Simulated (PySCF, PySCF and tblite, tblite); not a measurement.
# C₇H₈O: a path driven as rotation about a bond, and NMR exchange

Aim: the barrier and rate of rotation about a bond in C₇H₈O (`C#CC(=C)C(=C)OC`), and what it does to NMR lines.

Programs: PySCF 2.14.0 with density-fitted response routines of our own, and tblite 0.8.0. All values are computed, except where a source is named. Atoms count from 0 throughout.

### 1 The starting structure

16 atoms, charge 0, multiplicity 1; geometry from: force field or distance geometry start.

Bonds of the start (Å): C0–C1 1.21, C0–H8 1.06, C1–C2 1.43, C2–C3 1.33, C2–C4 1.48, C3–H10 1.09, C3–H9 1.09, C4–C5 1.36, C4–O6 1.38, C5–H11 1.08, C5–H12 1.08, C7–H13 1.09, C7–H14 1.10, C7–H15 1.09, O6–C7 1.41.

### 2 GFN2-xTB relaxation, start minimum

The job: settings as JSON, then the geometry in Å.

```
{"job": {"xc": "GFN2-xTB", "basis": "xTB", "kind": "relax"}, "charge": 0, "multiplicity": 1}
C      3.329800     0.447000    -0.756700
C      2.268100     0.113500    -0.287700
C      1.040500    -0.309200     0.307000
C      1.101900    -1.053900     1.405600
C     -0.250000     0.091700    -0.301800
C     -0.324400     0.849200    -1.423200
O     -1.351300    -0.385500     0.370800
C     -2.642600    -0.069200    -0.110800
H      4.256700     0.747400    -1.176000
H      2.052500    -1.344600     1.852800
H      0.211700    -1.422900     1.921300
H      0.565700     1.206000    -1.927100
H     -1.261100     1.147200    -1.864800
H     -3.377100    -0.539600     0.548800
H     -2.825200     1.015700    -0.099400
H     -2.802900    -0.483900    -1.106100
```

Run with:

```bash
OMP_NUM_THREADS=1 python ens_run.py task.json out
```

This one command runs the whole study; its stages follow in the order run.

Log:

```text
step      E/eV     max force
  0    -625.85758    1.194
  1    -625.87594    1.248
  2    -625.88879    1.305
  3    -625.89687    0.705
  4    -625.90688    0.276
  5    -625.91801    0.252
  6    -625.92469    0.268
  7    -625.92752    0.129
  8    -625.92869    0.088
  9    -625.92949    0.086
 10    -625.93018    0.097
 11    -625.93082    0.064
 12    -625.93142    0.061
 13    -625.93192    0.059
 14    -625.93233    0.053
 15    -625.93265    0.047
 16    -625.93290    0.041
 17    -625.93309    0.040
 18    -625.93326    0.045
 19    -625.93350    0.055
 20    -625.93385    0.063
 21    -625.93426    0.069
 22    -625.93461    0.050
 23    -625.93487    0.039
 24    -625.93506    0.033
 25    -625.93522    0.034
 26    -625.93534    0.028
 27    -625.93542    0.021
 28    -625.93549    0.022
 29    -625.93556    0.025
 30    -625.93563    0.024
 31    -625.93569    0.018
 32    -625.93574    0.019
 33    -625.93579    0.021
 34    -625.93584    0.019
 35    -625.93588    0.015
 36    -625.93590    0.015
 37    -625.93592    0.015
 38    -625.93595    0.013
 39    -625.93598    0.012
 40    -625.93601    0.011
 41    -625.93603    0.013
 42    -625.93605    0.013
 43    -625.93607    0.009
 44    -625.93609    0.007
 45    -625.93609    0.006
 46    -625.93610    0.006
 47    -625.93610    0.004
 48    -625.93611    0.004
 49    -625.93611    0.003
 50    -625.93611    0.004
 51    -625.93611    0.005
 52    -625.93611    0.004
 53    -625.93612    0.004
 54    -625.93612    0.004
 55    -625.93612    0.002
```

Gain 0.079 eV; displacement 0.06 Å root mean square.

### 3 Relaxed scan, rotation

The job: settings as JSON, then the geometry in Å.

```
{"job": {"xc": "GFN2-xTB", "basis": "xTB", "coordinate": [["t", [1, 2, 4, 5], 0.25], ["t", [1, 2, 4, 6], 0.25], ["t", [3, 2, 4, 5], 0.25], ["t", [3, 2, 4, 6], 0.25]], "kind": "drive"}, "charge": 0, "multiplicity": 1}
C      3.253850     0.473102    -0.794695
C      2.218938     0.121186    -0.298891
C      1.021290    -0.319060     0.323327
C      1.073927    -1.071133     1.427697
C     -0.251080     0.088797    -0.300161
C     -0.291938     0.839645    -1.402395
O     -1.332917    -0.389096     0.380527
C     -2.608453    -0.070797    -0.111553
H      4.153349     0.785507    -1.235294
H      2.014894    -1.356895     1.865413
H      0.173530    -1.410227     1.907209
H      0.622764     1.164191    -1.861198
H     -1.205934     1.149086    -1.874301
H     -3.317071    -0.542776     0.567435
H     -2.776144     1.011336    -0.117600
H     -2.756602    -0.463923    -1.122843
```

Log:

```text
point  coordinate     E/eV
  0     14.900     -625.92863
  1     29.700     -625.90633
  2     44.600     -625.86862
  3     59.700     -625.82562
  4     74.800     -625.79319
  5     90.000     -625.78298
  6    105.200     -625.79519
  7    120.300     -625.82205
  8    135.200     -625.84743
  9    150.000     -625.85619
 10    164.900     -625.84931
 11    180.000     -625.84372
```

The highest point is number 5, 3.4 kcal/mol above the first.

### 4 Nudged elastic band, leg 1

The job, as its differences from that of step 3:

```diff
@@ -1,2 +1,2 @@
-{"job": {"xc": "GFN2-xTB", "basis": "xTB", "coordinate": [["t", [1, 2, 4, 5], 0.25], ["t", [1, 2, 4, 6], 0.25], ["t", [3, 2, 4, 5], 0.25], ["t", [3, 2, 4, 6], 0.25]], "kind": "drive"}, "charge": 0, "multiplicity": 1}
+{"job": {"xc": "GFN2-xTB", "basis": "xTB", "kind": "neb"}, "charge": 0, "multiplicity": 1}
 C      3.253850     0.473102    -0.794695
```

Log:

```text
image   E - E0 / eV
  0       0.0000
  1       0.0291
  2       0.0927
  3       0.1422
  4       0.1504
  5       0.1051
  6       0.0793
```

The highest point is number 4, 3.5 kcal/mol above the first.

### 5 Saddle search, leg 1

The job: settings as JSON, then the geometry in Å.

```
{"job": {"xc": "GFN2-xTB", "basis": "xTB", "kind": "saddle"}, "charge": 0, "multiplicity": 1}
C      2.814269     1.483906     0.439698
C      2.017400     0.586200     0.417328
C      1.072844    -0.465539     0.345798
C      1.350012    -1.701406     0.754132
C     -0.253986    -0.116856    -0.242103
C     -0.567923    -0.472797    -1.481658
O     -1.034362     0.559820     0.645415
C     -2.360115     0.834407     0.266246
H      3.519925     2.260080     0.467717
H      2.310074    -1.957883     1.168801
H      0.618024    -2.487628     0.684258
H      0.145848    -1.012095    -2.076159
H     -1.507636    -0.238941    -1.947451
H     -2.844256     1.250664     1.148340
H     -2.402444     1.559569    -0.552888
H     -2.877673    -0.081501    -0.037476
```

Log:

```text
step      E/eV     max force
  0    -625.78570   0.0371
  1    -625.78742   0.1232
  2    -625.78744   0.0322
  3    -625.78810   0.0498
  4    -625.78740   0.0626
  5    -625.78620   0.0753
  6    -625.78562   0.0194
  7    -625.78516   0.0416
  8    -625.78525   0.0102
  9    -625.78525   0.0042
 10    -625.78525   0.0032
lowest wavenumbers (cm-1): -48.2 87.5 148.2 154.9 224.8 256.3
```

Point group C1; 1 imaginary mode, 48i cm⁻¹, carried by C5, C3, C0, O6. Steps downhill from it reached both ends.

### 6 Nudged elastic band, leg 2

The job: settings as JSON, then the geometry in Å.

```
{"job": {"xc": "GFN2-xTB", "basis": "xTB", "kind": "neb"}, "charge": 0, "multiplicity": 1}
C      2.438438     1.578769     0.853051
C      1.825691     0.612347     0.491319
C      1.099291    -0.521759     0.046588
C      1.657302    -1.734603     0.046207
C     -0.290911    -0.258874    -0.388069
C     -0.894916    -0.976382    -1.334214
O     -0.826023     0.800859     0.282259
C     -2.127287     1.203848    -0.055682
H      2.973109     2.421042     1.177375
H      2.676411    -1.876608     0.362087
H      1.111814    -2.609492    -0.259857
H     -0.373792    -1.776093    -1.824507
H     -1.902258    -0.793596    -1.659320
H     -2.344900     2.065960     0.572556
H     -2.194188     1.493734    -1.109636
H     -2.856886     0.412526     0.147010
```

Log:

```text
image   E - E0 / eV
  0       0.0000
  1       0.0155
  2       0.0092
  3       0.0208
  4       0.0121
  5       0.0052
  6      -0.0000
```

The highest point is number 3, 0.5 kcal/mol above the first.

### 7 Saddle search, leg 2

The job: settings as JSON, then the geometry in Å.

```
{"job": {"xc": "GFN2-xTB", "basis": "xTB", "kind": "saddle"}, "charge": 0, "multiplicity": 1}
C      2.330230     1.493498     1.315324
C      1.756500     0.575700     0.797198
C      1.111972    -0.511586     0.148681
C      1.787869    -1.646212    -0.057716
C     -0.287957    -0.268548    -0.258368
C     -1.040832    -1.158056    -0.907220
O     -0.697357     0.974350     0.130680
C     -2.048004     1.311140    -0.044163
H      2.826316     2.300024     1.766795
H      2.804321    -1.745600     0.281836
H      1.360681    -2.492595    -0.563822
H     -0.659188    -2.127744    -1.159671
H     -2.048538    -0.954026    -1.217635
H     -2.185981     2.263604     0.465265
H     -2.304786     1.427002    -1.102546
H     -2.705246     0.559049     0.405361
```

Log:

```text
step      E/eV     max force
  0    -625.83597   0.0338
  1    -625.84282   0.0990
  2    -625.83999   0.0350
  3    -625.84263   0.0256
  4    -625.84391   0.0807
  5    -625.84345   0.0200
  6    -625.84395   0.0077
  7    -625.84400   0.0216
  8    -625.84401   0.0041
lowest wavenumbers (cm-1): -39.4 112.5 120.5 221.2 241.0 246.4
```

Point group Cs; 1 imaginary mode, 39i cm⁻¹, carried by C5, C3, O6, C0. Steps downhill from it reached both ends.

### 8 Shieldings, start: PBE0/pcSseg-1

The job: settings as JSON, then the geometry in Å.

```
{"job": {"kind": "nmr", "xc": "PBE0", "basis": "pcSseg-1", "pop": false}, "charge": 0, "multiplicity": 1}
C      3.253850     0.473102    -0.794695
C      2.218938     0.121186    -0.298891
C      1.021290    -0.319060     0.323327
C      1.073927    -1.071133     1.427697
C     -0.251080     0.088797    -0.300161
C     -0.291938     0.839645    -1.402395
O     -1.332917    -0.389096     0.380527
C     -2.608453    -0.070797    -0.111553
H      4.153349     0.785507    -1.235294
H      2.014894    -1.356895     1.865413
H      0.173530    -1.410227     1.907209
H      0.622764     1.164191    -1.861198
H     -1.205934     1.149086    -1.874301
H     -3.317071    -0.542776     0.567435
H     -2.776144     1.011336    -0.117600
H     -2.756602    -0.463923    -1.122843
```

Log:

```text
coarse grid: 13648 points
cycle   1  E = -346.0742769531  dE =  1.206e+00  |g| = 5.726e-01  |ddm| = 3.898e+00
cycle   2  E = -346.0526658006  dE =  2.161e-02  |g| = 6.916e-01  |ddm| = 1.181e+00
cycle   3  E = -346.1413383972  dE = -8.867e-02  |g| = 1.200e-01  |ddm| = 6.247e-01
cycle   4  E = -346.1439366539  dE = -2.598e-03  |g| = 3.974e-02  |ddm| = 1.300e-01
cycle   5  E = -346.1442194958  dE = -2.828e-04  |g| = 2.207e-02  |ddm| = 5.071e-02
cycle   6  E = -346.1443373874  dE = -1.179e-04  |g| = 3.574e-03  |ddm| = 1.863e-02
cycle   7  E = -346.1443387324  dE = -1.345e-06  |g| = 2.528e-03  |ddm| = 4.459e-03
final grid: 132640 points
cycle   8  E = -346.2050173608  dE = -3.129e-05  |g| = 1.305e-02  |ddm| = 6.317e-02
cycle   9  E = -346.2049526924  dE =  6.467e-05  |g| = 2.187e-02  |ddm| = 2.526e-02
cycle  10  E = -346.2050495218  dE = -9.683e-05  |g| = 3.048e-03  |ddm| = 1.835e-02
cycle  11  E = -346.2050520359  dE = -2.514e-06  |g| = 6.878e-04  |ddm| = 3.070e-03
cycle  12  E = -346.2050521343  dE = -9.843e-08  |g| = 1.910e-04  |ddm| = 6.279e-04
cycle  13  E = -346.2050521407  dE = -6.356e-09  |g| = 9.397e-05  |ddm| = 1.967e-04
cycle  14  E = -346.2050521429  dE = -2.206e-09  |g| = 1.711e-05  |ddm| = 9.114e-05
cycle  15  E = -346.2050521429  dE = -6.548e-11  |g| = 5.801e-06  |ddm| = 2.130e-05
converged SCF energy = -346.2050521429

GIAO shielding tensors (ppm)
atom      isotropic    diamagn.    paramagn.     s11        s22        s33       span
  0 C       98.582     260.259    -161.676     35.880     49.447    210.420    174.541
  1 C      100.554     247.835    -147.281     -3.676      5.608    299.731    303.407
  2 C       54.775     259.116    -204.341    -52.360     74.616    142.070    194.430
  3 C       54.186     248.886    -194.699    -63.625     57.623    168.561    232.185
  4 C       20.370     253.161    -232.791    -83.215     40.319    104.005    187.220
  5 C       95.628     258.065    -162.437     16.404     94.652    175.827    159.424
  6 O      228.519     401.024    -172.504    110.343    260.377    314.838    204.494
  7 C      130.704     244.319    -113.614    101.310    112.052    178.751     77.441
  8 H       29.060      34.290      -5.230     24.811     25.304     37.065     12.255
  9 H       25.629      28.704      -3.076     22.449     24.483     29.955      7.505
 10 H       25.298      31.354      -6.056     22.596     23.062     30.236      7.640
 11 H       26.429      31.923      -5.494     22.852     26.796     29.639      6.787
 12 H       27.398      31.734      -4.336     24.988     25.852     31.355      6.367
 13 H       27.543      28.219      -0.676     23.276     26.009     33.344     10.068
 14 H       28.079      29.266      -1.187     24.943     25.436     33.858      8.914
 15 H       28.079      29.037      -0.958     24.944     25.435     33.858      8.914
```

It took 17 s on 1 thread of Arm Neoverse V2, shared host; peak memory 0.8 GiB.

In short: HOMO -6.62 eV, LUMO -1.13 eV; dipole 1.29 D.

### 9 Shieldings, saddle of leg 1: PBE0/pcSseg-1

The job: settings as JSON, then the geometry in Å.

```
{"job": {"kind": "nmr", "xc": "PBE0", "basis": "pcSseg-1", "pop": false}, "charge": 0, "multiplicity": 1}
C      2.810509     1.442974     0.292591
C      2.025603     0.535134     0.334394
C      1.065684    -0.504759     0.362159
C      1.317380    -1.702585     0.882133
C     -0.257636    -0.153415    -0.235682
C     -0.505729    -0.329616    -1.527141
O     -1.101136     0.350365     0.707421
C     -2.378378     0.759608     0.286768
H      3.509098     2.225230     0.265373
H      2.276877    -1.940959     1.309082
H      0.567188    -2.474284     0.892801
H      0.256606    -0.734994    -2.166107
H     -1.444217    -0.086123    -1.990598
H     -2.879254     1.138532     1.175901
H     -2.313410     1.553880    -0.463803
H     -2.949186    -0.078988    -0.125293
```

Log:

```text
coarse grid: 13648 points
cycle   1  E = -346.0622469700  dE =  1.199e+00  |g| = 5.802e-01  |ddm| = 3.820e+00
cycle   2  E = -346.0407006828  dE =  2.155e-02  |g| = 6.984e-01  |ddm| = 1.145e+00
cycle   3  E = -346.1317716557  dE = -9.107e-02  |g| = 1.217e-01  |ddm| = 5.965e-01
cycle   4  E = -346.1344741020  dE = -2.702e-03  |g| = 3.879e-02  |ddm| = 1.228e-01
cycle   5  E = -346.1347268598  dE = -2.528e-04  |g| = 2.273e-02  |ddm| = 4.484e-02
cycle   6  E = -346.1348458689  dE = -1.190e-04  |g| = 4.949e-03  |ddm| = 1.831e-02
cycle   7  E = -346.1348505436  dE = -4.675e-06  |g| = 2.316e-03  |ddm| = 5.861e-03
final grid: 132640 points
cycle   8  E = -346.1958300050  dE = -3.305e-05  |g| = 1.287e-02  |ddm| = 5.262e-02
cycle   9  E = -346.1957775255  dE =  5.248e-05  |g| = 2.097e-02  |ddm| = 2.337e-02
cycle  10  E = -346.1958608743  dE = -8.335e-05  |g| = 2.488e-03  |ddm| = 1.650e-02
cycle  11  E = -346.1958624249  dE = -1.551e-06  |g| = 6.878e-04  |ddm| = 2.771e-03
cycle  12  E = -346.1958625261  dE = -1.013e-07  |g| = 2.054e-04  |ddm| = 6.203e-04
cycle  13  E = -346.1958625350  dE = -8.837e-09  |g| = 7.157e-05  |ddm| = 1.903e-04
cycle  14  E = -346.1958625361  dE = -1.166e-09  |g| = 1.970e-05  |ddm| = 6.560e-05
cycle  15  E = -346.1958625362  dE = -8.458e-11  |g| = 6.241e-06  |ddm| = 2.081e-05
converged SCF energy = -346.1958625362

GIAO shielding tensors (ppm)
atom      isotropic    diamagn.    paramagn.     s11        s22        s33       span
  0 C       97.142     259.319    -162.178     43.111     49.214    199.100    155.989
  1 C       99.216     251.243    -152.027     -3.954      2.203    299.400    303.354
  2 C       50.000     256.857    -206.857    -63.494     63.300    150.195    213.690
  3 C       49.663     248.231    -198.568    -70.458     61.711    157.736    228.193
  4 C       15.884     253.411    -237.526    -95.125     44.540     98.238    193.363
  5 C       99.873     258.059    -158.186     16.764    109.858    172.997    156.233
  6 O      206.599     400.065    -193.466     90.256    238.176    291.366    201.110
  7 C      130.661     244.591    -113.930     99.502    113.280    179.201     79.698
  8 H       28.898      34.426      -5.528     25.069     25.278     36.347     11.278
  9 H       25.627      28.586      -2.960     21.922     25.187     29.771      7.848
 10 H       25.882      30.380      -4.498     21.540     25.443     30.662      9.123
 11 H       27.568      31.962      -4.395     25.586     26.381     30.737      5.151
 12 H       27.738      32.227      -4.489     25.435     25.737     32.042      6.607
 13 H       27.560      28.248      -0.687     23.647     25.838     33.197      9.551
 14 H       28.203      29.557      -1.354     24.975     25.891     33.743      8.767
 15 H       28.180      29.279      -1.099     24.985     25.684     33.871      8.885
```

Run time: 17 s. Hardware: 1 thread of Arm Neoverse V2, shared host; peak memory 0.81 GiB.

Key values: HOMO -6.74 eV, LUMO -0.92 eV; dipole 1.16 D.

### 10 Shieldings, end: PBE0/pcSseg-1

The job: settings as JSON, then the geometry in Å.

```
{"job": {"kind": "nmr", "xc": "PBE0", "basis": "pcSseg-1", "pop": false}, "charge": 0, "multiplicity": 1}
C      2.244770     1.294319     1.502480
C      1.743949     0.491333     0.764459
C      1.140723    -0.460984    -0.096198
C      1.862685    -1.437963    -0.649724
C     -0.308127    -0.277155    -0.337061
C     -1.132854    -1.297918    -0.566414
O     -0.656708     1.038939    -0.267449
C     -2.009898     1.370771    -0.436300
H      2.686819     1.998872     2.141788
H      2.913379    -1.539496    -0.439540
H      1.426451    -2.149590    -1.327883
H     -0.761170    -2.304583    -0.572165
H     -2.186121    -1.177215    -0.739726
H     -2.067059     2.452519    -0.327697
H     -2.370971     1.085260    -1.430146
H     -2.636075     0.893510     0.324909
```

Log:

```text
coarse grid: 13648 points
cycle   1  E = -346.0648071682  dE =  1.210e+00  |g| = 5.823e-01  |ddm| = 3.837e+00
cycle   2  E = -346.0411150847  dE =  2.369e-02  |g| = 7.074e-01  |ddm| = 1.265e+00
cycle   3  E = -346.1347373795  dE = -9.362e-02  |g| = 1.241e-01  |ddm| = 6.902e-01
cycle   4  E = -346.1375239202  dE = -2.787e-03  |g| = 3.705e-02  |ddm| = 1.284e-01
cycle   5  E = -346.1377512573  dE = -2.273e-04  |g| = 2.135e-02  |ddm| = 4.273e-02
cycle   6  E = -346.1378589501  dE = -1.077e-04  |g| = 4.763e-03  |ddm| = 1.779e-02
cycle   7  E = -346.1378628683  dE = -3.918e-06  |g| = 2.496e-03  |ddm| = 5.566e-03
final grid: 132640 points
cycle   8  E = -346.1990762193  dE = -3.101e-05  |g| = 1.336e-02  |ddm| = 5.395e-02
cycle   9  E = -346.1990121745  dE =  6.404e-05  |g| = 2.244e-02  |ddm| = 2.617e-02
cycle  10  E = -346.1991093667  dE = -9.719e-05  |g| = 2.931e-03  |ddm| = 1.884e-02
cycle  11  E = -346.1991115432  dE = -2.177e-06  |g| = 8.001e-04  |ddm| = 3.216e-03
cycle  12  E = -346.1991116836  dE = -1.404e-07  |g| = 1.822e-04  |ddm| = 7.077e-04
cycle  13  E = -346.1991116902  dE = -6.610e-09  |g| = 7.383e-05  |ddm| = 1.879e-04
cycle  14  E = -346.1991116915  dE = -1.236e-09  |g| = 2.144e-05  |ddm| = 6.970e-05
cycle  15  E = -346.1991116916  dE = -1.070e-10  |g| = 6.050e-06  |ddm| = 2.357e-05
converged SCF energy = -346.1991116916

GIAO shielding tensors (ppm)
atom      isotropic    diamagn.    paramagn.     s11        s22        s33       span
  0 C       96.641     260.075    -163.434     37.027     47.481    205.416    168.388
  1 C      101.303     249.946    -148.643     -0.699      5.676    298.933    299.632
  2 C       50.765     260.357    -209.592    -57.154     64.578    144.871    202.025
  3 C       55.565     248.291    -192.726    -61.450     67.772    160.372    221.822
  4 C       17.267     251.241    -233.974    -89.510     40.512    100.798    190.308
  5 C      102.314     259.001    -156.687     19.998    109.244    177.700    157.702
  6 O      212.055     400.022    -187.967     91.301    247.307    297.557    206.257
  7 C      130.858     244.374    -113.516    101.381    112.500    178.693     77.312
  8 H       29.035      34.615      -5.580     24.832     25.478     36.794     11.962
  9 H       25.802      28.567      -2.765     22.513     24.663     30.231      7.717
 10 H       25.570      30.846      -5.276     22.131     24.554     30.026      7.896
 11 H       27.099      33.244      -6.145     24.556     26.614     30.125      5.569
 12 H       27.780      32.211      -4.431     25.068     25.984     32.289      7.221
 13 H       27.507      28.391      -0.884     23.252     26.075     33.195      9.943
 14 H       28.165      29.007      -0.842     24.907     25.552     34.037      9.130
 15 H       28.177      29.585      -1.408     25.152     25.457     33.920      8.768
```

It took 17 s on 1 thread of Arm Neoverse V2, shared host; peak memory 0.82 GiB.

Key values: HOMO -6.55 eV, LUMO -1.20 eV; dipole 1.20 D.

(Continued in part 2 of 2.)
